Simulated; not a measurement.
# Zr2NF2: the cost of one run

Computed with an electronic-structure code (DFT PBE+D3(BJ), scalar-relativistic, plane waves, PAW, unless a step's input says otherwise).

2 further runs of the same task are left out: 2 set aside as unsound or not needed.

## Step 1: The starting structure

The structure is trigonal, space group P-3m1 (No. 164). The conventional cell has a = 3.124 Å, b = 3.124 Å, c = 34.000 Å, α = 90.00°, β = 90.00°, γ = 120.00°. Zr (site symmetry 3m) is surrounded by 3 N at 2.25 Å and 3 F at 2.28 Å. Around N (site symmetry -3m) lie 6 Zr at 2.25 Å. F (site symmetry 3m) has 3 Zr at 2.28 Å as nearest neighbours.

Coordinates:

```cif
data_structure
_symmetry_space_group_name_H-M 'P-3m1'
_symmetry_Int_Tables_number 164
_cell_length_a 3.1241
_cell_length_b 3.1241
_cell_length_c 34.0000
_cell_angle_alpha 90.000
_cell_angle_beta 90.000
_cell_angle_gamma 120.000
_cell_volume 287.38
loop_
_atom_site_label
_atom_site_type_symbol
_atom_site_symmetry_multiplicity
_atom_site_Wyckoff_symbol
_atom_site_fract_x
_atom_site_fract_y
_atom_site_fract_z
_atom_site_occupancy
Zr1 Zr 2 d 0.33333 0.66667 0.53969 1
N1 N 1 b 0.00000 0.00000 0.50000 1
F1 F 2 c 0.00000 0.00000 0.58088 1
```

This is the layer as relaxed in an earlier run (-10376.0587 eV a cell), work function 4.17 eV.

## Step 2: Level of theory: PBE+D3(BJ) with spin-orbit coupling

The sheet is isolated along c: the input cuts the Coulomb interaction between periodic copies.

input.yaml reads:

```yaml
crystal:
  lattice:
    - [3.1241155263, 0.0, 0.0]
    - [-1.5620577631, 2.7055634101, 0.0]
    - [0.0, 0.0, 34.0]
  atoms:
    - { symbol: Zr, position: [0.3333333333, 0.6666666667, 0.5396902004] }
    - { symbol: Zr, position: [0.6666666667, 0.3333333333, 0.4603097996] }
    - { symbol: "N", position: [0.0, 0.0, 0.5] }
    - { symbol: F, position: [0.0, 0.0, 0.5808833765] }
    - { symbol: F, position: [0.0, 0.0, 0.4191166235] }
  periodic: [true, true, false]
basis:
  ecutwfc: 420
kpoints:
  mp_grid: { grid: [15, 15, 1] }
  band_path:
    path:
      - [0, 0, 0]
      - [0.5, 0, 0]
      - [0.333333333333, 0.333333333333, 0]
      - [0, 0, 0]
    npoints: 16
hamiltonian:
  xc: pbe
  dispersion: d3bj
scf:
  occupations: { method: gaussian, width: 0.1 }
output:
  forces: true
  stress: true
  eigenvalues: true
  populations: true
magnetization:
  noncollinear: true
  spin_orbit: true
```

What time and memory should one allow on 1 thread of an x86-64 CPU, shared host?

About 2.1 min, with a peak of 1.5 GiB.
